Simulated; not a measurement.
# NbSnO4: what a guessed cell relaxes into, part 2 of 2

Where does this trial cell of NbSnO4 go when cell and atoms are let free?

DFT PBE, scalar-relativistic, plane waves, PAW.

### 4 Full relaxation

The end of the coarse run is made exact in the group found at a tolerance of 0.06 Å and reduced to its primitive cell.

File input.yaml:

```yaml
crystal:
  lattice:
    - [3.843527014, 0.0, 0.0]
    - [0.0, 3.843527014, 0.0]
    - [0.0, 0.0, 6.3168620681]
  atoms:
    - { symbol: Nb, position: [0.0, 0.0, 0.0] }
    - { symbol: Sn, position: [0.5, 0.5, 0.5] }
    - { symbol: O, position: [0.0, 0.0, 0.6806794972] }
    - { symbol: O, position: [0.5, 0.0, 0.0] }
    - { symbol: O, position: [0.0, 0.5, 0.0] }
    - { symbol: O, position: [0.0, 0.0, 0.3193205028] }
basis:
  ecutwfc: 420
kpoints:
  mp_grid: { grid: [10, 10, 6] }
hamiltonian:
  xc: pbe
scf:
  occupations: { method: gaussian, width: 0.1 }
output:
  forces: true
  stress: true
  eigenvalues: true
relax:
  adjacent_minimum: "off"
  f_tol: 0.01
  max_steps: 80
  cell: { stress_tol: 0.05 }
```

Command:

```sh
dft run input.yaml --threads 1 --pin off --max-ram 2048MiB --backend cpu --events-out ev --progress --plain --runs-dir out
```

What it wrote:

```text
Warning: RAYON_NUM_THREADS=1 ignored (pool sized by the plan → 1); use --threads N
Engine: dft, x86_64-unknown-linux-gnu
Pseudopotentials: kind: paw
Pseudopotential: Nb, paw, valence charge 13, recommended cutoff 420 eV (normal), Nb.paw
Pseudopotential: Sn, paw, valence charge 14, recommended cutoff 420 eV (normal), Sn.paw
Pseudopotential: O, paw, valence charge 6, recommended cutoff 420 eV (normal), O.paw
Functional definition: PBE
  parameter kappa = 0.804
  parameter beta = 0.06672455060314922
  exchange = pbe_x(kappa = kappa, mu = beta*pi^2/3)
  correlation = pbe_c(beta = beta)
Crystal: 6 atoms, lattice volume = 93.317 Å³
Basis set: ecut = 420 eV, 1821 PW (Γ), exchange–correlation on 54×54×90 points (8 copies of the dense FFT grid, shifted against one another)
Bands: 32, of which v1, the nominal top of the filled ones, is band 26 counted from 1 (25 counted from 0)
Symmetry: 16 space group operations
Space group: P4/mmm (ITA 123), of the structure as read, at distance tolerance 4.5e-5 Å
k-points: 84 of 600
Non-local potential: Nb, projectors of the file, l = 0: 3, l = 1: 2, l = 2: 2, l = 3: 1
Non-local potential: Sn, projectors of the file, l = 0: 2, l = 1: 2, l = 2: 2, l = 3: 2
Non-local potential: O, projectors of the file, l = 0: 2, l = 1: 2, l = 2: 1
PAW form: soft (Blöchl's): semilocal exchange-correlation on the pseudo side does not see the compensation charge
PAW one-centre angular grid: Nb, 590 points (default); XC on 64 Gauss nodes
PAW one-centre angular grid: Sn, 590 points (default); XC on 64 Gauss nodes
PAW one-centre angular grid: O, 110 points (default); XC on 64 Gauss nodes
Initial density: superposition of atomic densities (neutral atoms: chi_scale 0, normalization atom), corrected by the library's trained network
Initial wavefunctions: pseudopotential atomic-orbital guess
Functional: x = pbe(κ = 0.804, μ = 0.2195149727645171), c = pbe(β = 0.06672455060314922)
SCF iter   1: F=—  HF=-12845.166571 eV  |F-HF|=—  |Δ(HF+E_count)|=         —  Δρ=2.35e-2  dr2=5.02e-1  ethr=1.77e-3  ⟨swp⟩=6.2  Hψ=11426  notcnv=0
preconditioner: auto → LDOS  [metal: Δε(μ)=0.029 eV  Ē_g=13.171 eV  σ=0.100 eV  W_gap=0.16  n_scr=20 (ndim 8)  ℏωp=25.2 eV  f_vac=0.025  D(μ)=3.05/eV (n_scr^D=20)  β→1.0]
SCF iter   2: F=—  HF=-12845.097941 eV  |F-HF|=—  |Δ(HF+E_count)|=   6.86e-2  Δρ=6.31e-3  dr2=3.54e-2  ethr=9.83e-4  ⟨swp⟩=2.1  Hψ=3764  notcnv=0  defer=112
SCF iter   3: F=—  HF=-12845.103919 eV  |F-HF|=—  |Δ(HF+E_count)|=   5.98e-3  Δρ=3.22e-3  dr2=1.03e-2  ethr=6.93e-5  ⟨swp⟩=2.0  Hψ=4692  notcnv=0  defer=112
SCF iter   4: F=—  HF=-12845.102721 eV  |F-HF|=—  |Δ(HF+E_count)|=   1.20e-3  Δρ=1.33e-3  dr2=1.20e-3  ethr=2.01e-5  ⟨swp⟩=1.2  Hψ=3438  notcnv=0  defer=70
SCF iter   5: F=—  HF=-12845.102656 eV  |F-HF|=—  |Δ(HF+E_count)|=   6.49e-5  Δρ=3.52e-4  dr2=1.46e-4  ethr=2.36e-6  ⟨swp⟩=2.3  Hψ=3625  notcnv=0  defer=70
SCF iter   6: F=—  HF=-12845.102633 eV  |F-HF|=—  |Δ(HF+E_count)|=   2.30e-5  Δρ=9.37e-5  dr2=5.83e-6  ethr=2.86e-7  ⟨swp⟩=2.1  Hψ=3227  notcnv=0  defer=70
SCF iter   7: F=—  HF=-12845.102160 eV  |F-HF|=—  |Δ(HF+E_count)|=   4.73e-4  Δρ=2.76e-5  dr2=5.85e-7  ethr=1.14e-8  ⟨swp⟩=2.0  Hψ=4677  notcnv=0  defer=67
SCF iter   8: F=-12845.102160 eV  HF=-12845.102160 eV  |F-HF|=7.41e-9  |Δ(HF+E_count)|=   7.27e-8  Δρ=6.76e-6  dr2=2.27e-8  ethr=1.96e-10  ⟨swp⟩=9.4  Hψ=11097  notcnv=0
SCF 1 converged in 8 iterations: F = -12845.102160 eV  dr2 = 2.27e-8
relax step   1: F+E_penalty+E_count = -12845.10215992 eV  Δ(F+E_penalty+E_count) = +0.000e0 eV  max|allowed force component| = 2.662e-1 eV/Å  Δτ_max = 0.0000 Å  P = -0.082 GPa  Ω = 93.317 Å³  (8 SCF iters, dr2 threshold 1.00e-7 eV, accepted)
Crystal: 6 atoms, lattice volume = 92.281 Å³
Basis set: ecut = 420 eV, 1797 PW (Γ), exchange–correlation on 54×54×90 points (8 copies of the dense FFT grid, shifted against one another)
Initial density: handed on by an earlier stage of this run
Initial wavefunctions: those handed on with the density
iter 1 solved again at ethr=3.45e-4 eV; its pass at ethr=3.10e-3 eV (dr2=1.76e-1 eV) is discarded
SCF iter   1: F=—  HF=-12845.140949 eV  |F-HF|=—  |Δ(HF+E_count)|=         —  Δρ=1.28e-2  dr2=1.76e-1  ethr=3.45e-4  ⟨swp⟩=1.0  Hψ=15912  notcnv=0
preconditioner: auto → LDOS  [metal: Δε(μ)=0.037 eV  Ē_g=13.194 eV  σ=0.100 eV  W_gap=0.21  n_scr=20 (ndim 8)  ℏωp=25.3 eV  f_vac=0.024  D(μ)=2.75/eV (n_scr^D=20)  β→1.0]
SCF iter   2: F=—  HF=-12845.122408 eV  |F-HF|=—  |Δ(HF+E_count)|=   1.85e-2  Δρ=3.04e-3  dr2=5.65e-3  ethr=3.45e-4  ⟨swp⟩=1.0  Hψ=2690  notcnv=0
SCF iter   3: F=—  HF=-12845.127053 eV  |F-HF|=—  |Δ(HF+E_count)|=   4.64e-3  Δρ=2.48e-3  dr2=4.36e-3  ethr=1.11e-5  ⟨swp⟩=2.0  Hψ=4639  notcnv=0
SCF iter   4: F=—  HF=-12845.126147 eV  |F-HF|=—  |Δ(HF+E_count)|=   9.06e-4  Δρ=4.89e-4  dr2=1.53e-4  ethr=8.54e-6  ⟨swp⟩=2.0  Hψ=3899  notcnv=0
SCF iter   5: F=—  HF=-12845.125764 eV  |F-HF|=—  |Δ(HF+E_count)|=   3.82e-4  Δρ=1.31e-4  dr2=1.24e-5  ethr=3.00e-7  ⟨swp⟩=2.2  Hψ=3716  notcnv=0
SCF iter   6: F=—  HF=-12845.125765 eV  |F-HF|=—  |Δ(HF+E_count)|=   2.72e-7  Δρ=3.39e-5  dr2=7.22e-7  ethr=2.43e-8  ⟨swp⟩=2.5  Hψ=3997  notcnv=0
SCF iter   7: F=-12845.125765 eV  HF=-12845.125765 eV  |F-HF|=6.79e-8  |Δ(HF+E_count)|=   2.00e-7  Δρ=1.01e-5  dr2=8.90e-8  ethr=1.18e-9  ⟨swp⟩=5.0  Hψ=10241  notcnv=0
SCF 2 converged in 7 iterations: F = -12845.125765 eV  dr2 = 8.90e-8
relax step   2: F+E_penalty+E_count = -12845.12576482 eV  Δ(F+E_penalty+E_count) = -2.360e-2 eV  max|allowed force component| = 1.420e-1 eV/Å  Δτ_max = 0.0294 Å  P = +0.022 GPa  Ω = 92.281 Å³  energy of the carried Pulay correction = +3.400e-3 eV  (7 SCF iters, dr2 threshold 6.00e-7 eV, accepted)
Crystal: 6 atoms, lattice volume = 91.183 Å³
Basis set: ecut = 420 eV, 1789 PW (Γ), exchange–correlation on 54×54×90 points (8 copies of the dense FFT grid, shifted against one another)
iter 1 solved again at ethr=5.05e-4 eV; its pass at ethr=3.10e-3 eV (dr2=2.58e-1 eV) is discarded
SCF iter   1: F=—  HF=-12845.158022 eV  |F-HF|=—  |Δ(HF+E_count)|=         —  Δρ=1.46e-2  dr2=2.58e-1  ethr=5.05e-4  ⟨swp⟩=1.0  Hψ=16969  notcnv=0
preconditioner: auto → LDOS  [metal: Δε(μ)=0.089 eV  Ē_g=13.217 eV  σ=0.100 eV  W_gap=0.41  n_scr=20 (ndim 8)  ℏωp=25.5 eV  f_vac=0.021  D(μ)=0.87/eV (n_scr^D=2)  β→1.0]
SCF iter   2: F=—  HF=-12845.161653 eV  |F-HF|=—  |Δ(HF+E_count)|=   3.63e-3  Δρ=2.06e-2  dr2=5.24e-1  ethr=5.05e-4  ⟨swp⟩=2.0  Hψ=4119  notcnv=0
SCF iter   3: F=—  HF=-12845.132084 eV  |F-HF|=—  |Δ(HF+E_count)|=   2.96e-2  Δρ=2.19e-3  dr2=5.49e-3  ethr=5.05e-4  ⟨swp⟩=1.1  Hψ=3370  notcnv=0  defer=1
SCF iter   4: F=—  HF=-12845.132137 eV  |F-HF|=—  |Δ(HF+E_count)|=   5.35e-5  Δρ=3.70e-4  dr2=1.09e-4  ethr=1.08e-5  ⟨swp⟩=1.7  Hψ=2750  notcnv=0  defer=1
SCF iter   5: F=—  HF=-12845.131541 eV  |F-HF|=—  |Δ(HF+E_count)|=   5.96e-4  Δρ=1.63e-4  dr2=3.02e-5  ethr=2.13e-7  ⟨swp⟩=2.2  Hψ=3923  notcnv=0  defer=1
SCF iter   6: F=—  HF=-12845.131544 eV  |F-HF|=—  |Δ(HF+E_count)|=   2.72e-6  Δρ=3.74e-5  dr2=1.23e-6  ethr=5.92e-8  ⟨swp⟩=1.2  Hψ=2566  notcnv=0  defer=1
SCF iter   7: F=-12845.131544 eV  HF=-12845.131544 eV  |F-HF|=9.80e-8  |Δ(HF+E_count)|=   1.55e-7  Δρ=1.41e-5  dr2=1.46e-7  ethr=1.18e-9  ⟨swp⟩=8.0  Hψ=10796  notcnv=0
SCF 3 converged in 7 iterations: F = -12845.131544 eV  dr2 = 1.46e-7
relax step   3: F+E_penalty+E_count = -12845.13154420 eV  Δ(F+E_penalty+E_count) = -5.779e-3 eV  max|allowed force component| = 1.130e-1 eV/Å  Δτ_max = 0.0343 Å  P = +0.070 GPa  Ω = 91.183 Å³  energy of the carried Pulay correction = +7.043e-3 eV  (7 SCF iters, dr2 threshold 6.00e-7 eV, accepted)
[... 11 lines left out ...]
relax step   4: F+E_penalty+E_count = -12845.13286051 eV  Δ(F+E_penalty+E_count) = -1.316e-3 eV  max|allowed force component| = 2.363e-2 eV/Å  Δτ_max = 0.0126 Å  P = -0.045 GPa  Ω = 91.647 Å³  energy of the carried Pulay correction = +5.498e-3 eV  (7 SCF iters, dr2 threshold 6.00e-7 eV, accepted)
[... 10 lines left out ...]
relax step   5: F+E_penalty+E_count = -12845.13291297 eV  Δ(F+E_penalty+E_count) = -5.246e-5 eV  max|allowed force component| = 6.942e-4 eV/Å  Δτ_max = 0.0017 Å  P = +0.034 GPa  Ω = 91.641 Å³  energy of the carried Pulay correction = +5.517e-3 eV  (6 SCF iters, dr2 threshold 3.49e-8 eV, accepted)
[... 12 lines left out ...]
relax step   6: F+E_penalty+E_count = -12845.12911878 eV  Δ(F+E_penalty+E_count) = +3.794e-3 eV  max|allowed force component| = 2.244e-3 eV/Å  Δτ_max = 0.0000 Å  P = -0.044 GPa  Ω = 91.641 Å³  stress off target by 1.97e-1 GPa  SCF on the basis re-selected at this cell (its energy is not comparable with the rows above)  (8 SCF iters)
[... 11 lines left out ...]
relax step   7: F+E_penalty+E_count = -12845.12948030 eV  Δ(F+E_penalty+E_count) = -3.615e-4 eV  max|allowed force component| = 1.063e-3 eV/Å  Δτ_max = 0.0017 Å  P = +0.008 GPa  Ω = 91.548 Å³  energy of the carried Pulay correction = +2.773e-4 eV  (6 SCF iters, dr2 threshold 9.69e-8 eV, accepted)
iter 1 solved again at ethr=8.91e-8 eV; its pass at ethr=3.10e-3 eV (dr2=4.54e-5 eV) is discarded
SCF iter   1: F=—  HF=-12845.129813 eV  |F-HF|=—  |Δ(HF+E_count)|=         —  Δρ=2.17e-5  dr2=2.54e-7  ethr=8.91e-8  ⟨swp⟩=4.1  Hψ=19054  notcnv=0
preconditioner: auto → LDOS  [metal: Δε(μ)=0.015 eV  Ē_g=13.197 eV  σ=0.100 eV  W_gap=0.08  n_scr=20 (ndim 8)  ℏωp=25.4 eV  f_vac=0.023  D(μ)=3.16/eV (n_scr^D=20)  β→1.0]
SCF iter   2: F=—  HF=-12845.129216 eV  |F-HF|=—  |Δ(HF+E_count)|=   5.97e-4  Δρ=1.86e-5  dr2=1.90e-7  ethr=4.99e-10  ⟨swp⟩=3.0  Hψ=5553  notcnv=0
SCF iter   3: F=—  HF=-12845.129216 eV  |F-HF|=—  |Δ(HF+E_count)|=   2.05e-8  Δρ=7.64e-6  dr2=2.50e-8  ethr=3.73e-10  ⟨swp⟩=1.7  Hψ=2746  notcnv=0
SCF iter   4: F=—  HF=-12845.129216 eV  |F-HF|=—  |Δ(HF+E_count)|=   8.64e-9  Δρ=4.01e-6  dr2=1.15e-8  ethr=4.90e-11  ⟨swp⟩=2.2  Hψ=3474  notcnv=0
SCF iter   5: F=—  HF=-12845.129216 eV  |F-HF|=—  |Δ(HF+E_count)|=  8.37e-10  Δρ=1.25e-6  dr2=6.48e-10  ethr=2.25e-11  ⟨swp⟩=2.1  Hψ=3789  notcnv=0
SCF iter   6: F=—  HF=-12845.129216 eV  |F-HF|=—  |Δ(HF+E_count)|=  1.46e-10  Δρ=4.89e-7  dr2=1.29e-10  ethr=1.27e-12  ⟨swp⟩=1.9  Hψ=2997  notcnv=0
SCF iter   7: F=-12845.129216 eV  HF=-12845.129216 eV  |F-HF|=1.82e-11  |Δ(HF+E_count)|=  2.55e-11  Δρ=1.75e-7  dr2=1.71e-11  ethr=1.00e-12  ⟨swp⟩=4.0  Hψ=8296  notcnv=0
SCF 8 converged in 7 iterations: F = -12845.129216 eV  dr2 = 1.71e-11
relax step   8: F+E_penalty+E_count = -12845.12921621 eV  Δ(F+E_penalty+E_count) = +2.641e-4 eV  max|allowed force component| = 8.658e-4 eV/Å  Δτ_max = 0.0000 Å  P = +0.004 GPa  Ω = 91.548 Å³  stress off target by 1.41e-2 GPa  SCF on the basis re-selected at this cell (its energy is not comparable with the rows above)  (7 SCF iters)
basis re-selected at this cell: Δ(F+E_penalty+E_count) = +2.641e-4 eV, ΔP = -0.003 GPa vs the last step (what re-selecting the basis moved, of the pressure what is left beyond the Pulay correction that the steps carried, after the strain that the cell walked since its last selection, with what the two solves' SCF thresholds leave and, on support functions, any second-order correction that the steps lacked; it is no measure of the basis error at this ecutwfc). This SCF's stress stands 1.41e-2 GPa from its target on what of the cell is left free (relax.cell.stress_tol is 5.00e-2 GPa) and its largest allowed force component is 8.66e-4 eV/Å (relax.f_tol is 1.00e-2 eV/Å): within both
SCF converged after 7 iterations
Free energy (F): -12845.129216 eV
Harris-Foulkes:  -12845.129216 eV  (|F-HF|=1.82e-11)
Internal energy: -12845.113406 eV  (E = F + TS)
E sigma→0 (E₀):  -12845.121311 eV
Entropy (-TS):   -0.015810 eV (-2.635 meV/atom)
Fermi energy:    7.016309 eV
--- Per-component energies (eV) ---
  E_band       = -349.238783
  E_kinetic    = 1270.524157
  E_local      = -3516.919639  (includes V_loc(G=0)·N_el)
  E_nonlocal   = 273.006485
  E_hartree    = 1449.109488
  E_xc         = -851.498052
  E_vxc        = -682.161799  (∫ρ·V_xc dr)
  E_paw        = -7832.585957  (= ΣΔE_a)
  E_vpaw       = -591.916454  (= ΣTr[D̂ρ^β])
  E_aug_tail   = 0.009548  (compensation charges beyond the density's cutoff)
  E_ewald      = -3636.759436
  E_smearing   = -0.015810  (= −TS)
  E_closure    = 0.000000  (closes the sum)
  Σ components = -12845.129216   (vs F -12845.129216, Δ=0.00e0)
--- Forces (eV/Å), atoms counted from 1 ---
  atom   1  Nb    -0.00000000    -0.00000000     0.00000000
  atom   2  Sn     0.00000000     0.00000000     0.00000000
  atom   3  O      0.00000000     0.00000000     0.00086577
  atom   4  O     -0.00000000     0.00000000     0.00000000
  atom   5  O     -0.00000000     0.00000000     0.00000000
  atom   6  O     -0.00000000     0.00000000    -0.00086577
  max |Σ_I F_I| component: 1.08e-19 eV/Å
--- Stress (GPa, compression-positive) ---
        0.013563       0.000000       0.000000
        0.000000       0.013563      -0.000000
        0.000000      -0.000000      -0.014100
  P = ⅓ Tr σ = 0.0043 GPa (0.043 kbar)
--- Band table (eV; the first three rows and the last of 84) ---
  k-point 0: bands = ["-47.5113", "-23.7361", "-23.6793", "-23.6793", "-14.5452", "-14.5187", "-14.5093", "-14.5093", "-14.4559", "-10.4345", "-10.0845", "-9.9897", "-8.5581", "0.7453", "2.8980", "4.4635", "4.4635", "4.5183", "5.1659", "5.1659", "5.4761", "5.4761", "5.8022", "6.3466", "6.3466", "7.4624", "9.0933", "9.6246", "10.3911", "10.3911", "12.4914", "12.4914"]
  k-point 1: bands = ["-47.5113", "-23.7364", "-23.6793", "-23.6793", "-14.5451", "-14.5187", "-14.5093", "-14.5093", "-14.4559", "-10.3895", "-10.0478", "-9.9897", "-8.6818", "0.8230", "3.0137", "4.3885", "4.3885", "4.6778", "5.0735", "5.0735", "5.7102", "5.7102", "5.7995", "6.3512", "6.3512", "7.0822", "9.0934", "9.3498", "10.2543", "10.2543", "12.5138", "12.5138"]
  k-point 2: bands = ["-47.5113", "-23.7370", "-23.6793", "-23.6793", "-14.5450", "-14.5187", "-14.5093", "-14.5093", "-14.4559", "-10.3174", "-9.9897", "-9.9043", "-8.9792", "0.9436", "3.4189", "4.2599", "4.2599", "5.0067", "5.0140", "5.0140", "5.7944", "6.0339", "6.0339", "6.2400", "6.3730", "6.3730", "8.8165", "9.0936", "9.9764", "9.9764", "12.5498", "12.5498"]
  k-point 83: bands = ["-47.5041", "-23.8829", "-23.8829", "-23.7203", "-14.5239", "-14.5181", "-14.5181", "-14.4924", "-14.4690", "-9.5518", "-9.1484", "-8.5557", "-8.5557", "1.2022", "2.0106", "2.1805", "2.2477", "2.3629", "2.3629", "4.0488", "5.3741", "5.4283", "5.4283", "5.5795", "5.5795", "7.2116", "9.9043", "10.2540", "10.2540", "12.7320", "12.7320", "13.3342"]
--- Relaxed structure (6 steps of the walk, 6 accepted, 2 SCFs on fresh bases) ---
  F+E_penalty+E_count = -12845.12921621 eV   max|allowed force component| = 8.658e-4 eV/Å   (the final SCF, on the basis selected at the relaxed cell)
  cell:  # Å, volume = 91.5475 Å³
    - [3.853996148906625, -5.609954950481324e-35, 0.0]
    - [-5.609954950481324e-35, 3.853996148906625, 0.0]
    - [0.0, 0.0, 6.163452465083958]
  atoms:
    - { symbol: Nb, position: [-4.6385340658545865e-36, -7.95177268432215e-38, 0.0] }
    - { symbol: Sn, position: [0.5, 0.5, 0.5000000000000001] }
    - { symbol: O, position: [-2.0572663175592432e-36, -1.8350244656128038e-38, 0.6725903786076458] }
    - { symbol: O, position: [0.5, 3.241876555915957e-37, 0.0] }
    - { symbol: O, position: [3.533441554341099e-36, 0.5, 0.0] }
    - { symbol: O, position: [-7.727491916302805e-37, 5.505073396838411e-38, 0.32740962139235424] }
```

It took 2.4 min on 1 thread of AMD EPYC 7R43 (Zen 3), shared host; peak memory 0.55 GiB.

The steps of the relaxation:

```
step  E - E(step 1) (eV/cell)  largest force component (eV/Å)  pressure (GPa)  volume (Å³)
   1                   0.0000                          0.2662           -0.08        93.32
   2                  -0.0236                          0.1420            0.02        92.28
   3                  -0.0294                          0.1130            0.07        91.18
   4                  -0.0307                          0.0236           -0.04        91.65
   5                  -0.0308                          0.0007            0.03        91.64
   6                  -0.0270                          0.0022           -0.04        91.64
   7                  -0.0273                          0.0011            0.01        91.55
   8                  -0.0271                          0.0009            0.00        91.55
```

Step 1 is the start. Steps 6, 8 each repeat the geometry before them on a plane-wave basis chosen anew, so the energy can jump there without any move.

|  | before | after | change |
| --- | --- | --- | --- |
| a (Å) | 3.844 | 3.854 | +0.3 % |
| b (Å) | 3.844 | 3.854 | +0.3 % |
| c (Å) | 6.317 | 6.163 | -2.4 % |
| volume (Å³/atom) | 15.55 | 15.26 | -1.9 % |
| shortest distance (Å) | 1.922 | 1.927 | +0.3 % |
| space group (0.01 Å) | P4/mmm | P4/mmm | same |

The run keeps the 16 symmetry operations of the start, so it could not have lowered the symmetry.

### 5 A run with other settings

File input.yaml:

```yaml
crystal:
  lattice:
    - [3.8539961489, 0.0, 0.0]
    - [0.0, 3.8539961489, 0.0]
    - [0.0, 0.0, 6.1634524651]
  atoms:
    - { symbol: Nb, position: [0.0, 0.0, 0.0] }
    - { symbol: Sn, position: [0.5, 0.5, 0.5] }
    - { symbol: O, position: [0.0, 0.0, 0.6725903786] }
    - { symbol: O, position: [0.5, 0.0, 0.0] }
    - { symbol: O, position: [0.0, 0.5, 0.0] }
    - { symbol: O, position: [0.0, 0.0, 0.3274096214] }
basis:
  ecutwfc: 420
kpoints:
  mp_grid: { grid: [10, 10, 6] }
hamiltonian:
  xc: pbe
scf:
  occupations: { method: gaussian, width: 0.1 }
  convergence: { dr2_threshold: 1.0e-14 }
  max_iter: 100
output:
  forces: true
  eigenvalues: true
  stress: true
```

Command:

```sh
dft run input.yaml --threads 1 --pin off --max-ram 2048MiB --backend cpu --events-out ev --progress --plain --runs-dir out
```

What it wrote, shortened:

```text
Warning: RAYON_NUM_THREADS=1 ignored (pool sized by the plan → 1); use --threads N
[...]
[... 5 set-up lines as earlier in the session ...]
[...]
Crystal: 6 atoms, lattice volume = 91.548 Å³
Basis set: ecut = 420 eV, 1797 PW (Γ), exchange–correlation on 54×54×90 points (8 copies of the dense FFT grid, shifted against one another)
Bands: 32, of which v1, the nominal top of the filled ones, is band 26 counted from 1 (25 counted from 0)
[... 2 set-up lines as earlier in the session ...]
k-points: 84 of 600
[...]
SCF iter  14: F=-12845.129216 eV  HF=-12845.129216 eV  |F-HF|=1.82e-12  |Δ(HF+E_count)|=  7.28e-12  Δρ=3.44e-9  dr2=8.93e-15  ethr=1.00e-12  ⟨swp⟩=6.8  Hψ=11046  notcnv=0
[...]
SCF converged after 14 iterations
Free energy (F): -12845.129216 eV
[...]
E sigma→0 (E₀):  -12845.121311 eV
Entropy (-TS):   -0.015810 eV (-2.635 meV/atom)
Fermi energy:    7.016309 eV
[...]
--- Forces (eV/Å), atoms counted from 1 ---
  atom   1  Nb    -0.00000000     0.00000000     0.00000000
  atom   2  Sn     0.00000000    -0.00000000     0.00000000
  atom   3  O      0.00000000     0.00000000     0.00086824
  atom   4  O     -0.00000000    -0.00000000     0.00000000
  atom   5  O     -0.00000000     0.00000000     0.00000000
  atom   6  O     -0.00000000     0.00000000    -0.00086824
[...]
--- Stress (GPa, compression-positive) ---
        0.013567       0.000000       0.000000
        0.000000       0.013567      -0.000000
        0.000000      -0.000000      -0.014087
  P = ⅓ Tr σ = 0.0043 GPa (0.043 kbar)
--- Band table (eV; the first three rows and the last of 84) ---
[...]
```

Run time: 23 s. Hardware: 1 thread of AMD EPYC 7R43 (Zen 3), shared host; peak memory 0.52 GiB.

### 6 A look at that input

This run ends as converged. That alone doesn't make the input a sound one.

In the input, scf.convergence.dr2_threshold is 1.0e-14. What could go wrong: threshold needlessly tight. No harm here: the energy lies within 1 meV an atom of the sound run's.

The way back: delete scf.convergence.dr2_threshold (the default then holds).

```tsv
run	ending	energy change	pressure (GPa)	gap (eV)	force (eV/Å)	cycles	time
step 4	converged	0	0.0	0.00	0.00	-	2.4 min
altered	converged	0.0 meV/atom	0.0	0.00	0.00	14	23 s
```

The changed convergence setting doesn't alter the result here (within 0.5 meV/atom).

### 7 Outcome

What follows sums up all 2 parts. Changes of volume or cell count from the first structure of part 1.

```
                                                                       quantity                                                                      value
                                         symmetry at the end (tolerance 0.05 Å)                                               space group P4/mmm (No. 123)
                                                              conventional cell  a = 3.854 Å, b = 3.854 Å, c = 6.163 Å, α = 90.00°, β = 90.00°, γ = 90.00°
                                                                         volume                                                              15.26 Å³/atom
energy over the elements (uncorrected; H, N, O, F and Cl as molecules), grey Sn                                                              -1.46 eV/atom
                                                                gap on the mesh                                                               none (metal)
```

The space group P4/mmm (No. 123) is kept, and the volume per atom shrinks by 20.4 % from the first guess. A negative formation energy is needed for stability but isn't enough; other structures and compounds were not set against it here. No finished test with a distortion of lower symmetry is shown, so the end may be a saddle point. Some metallic runs here have no spin polarisation while others do, so their energies compare only roughly. Other magnetic orders were not searched.
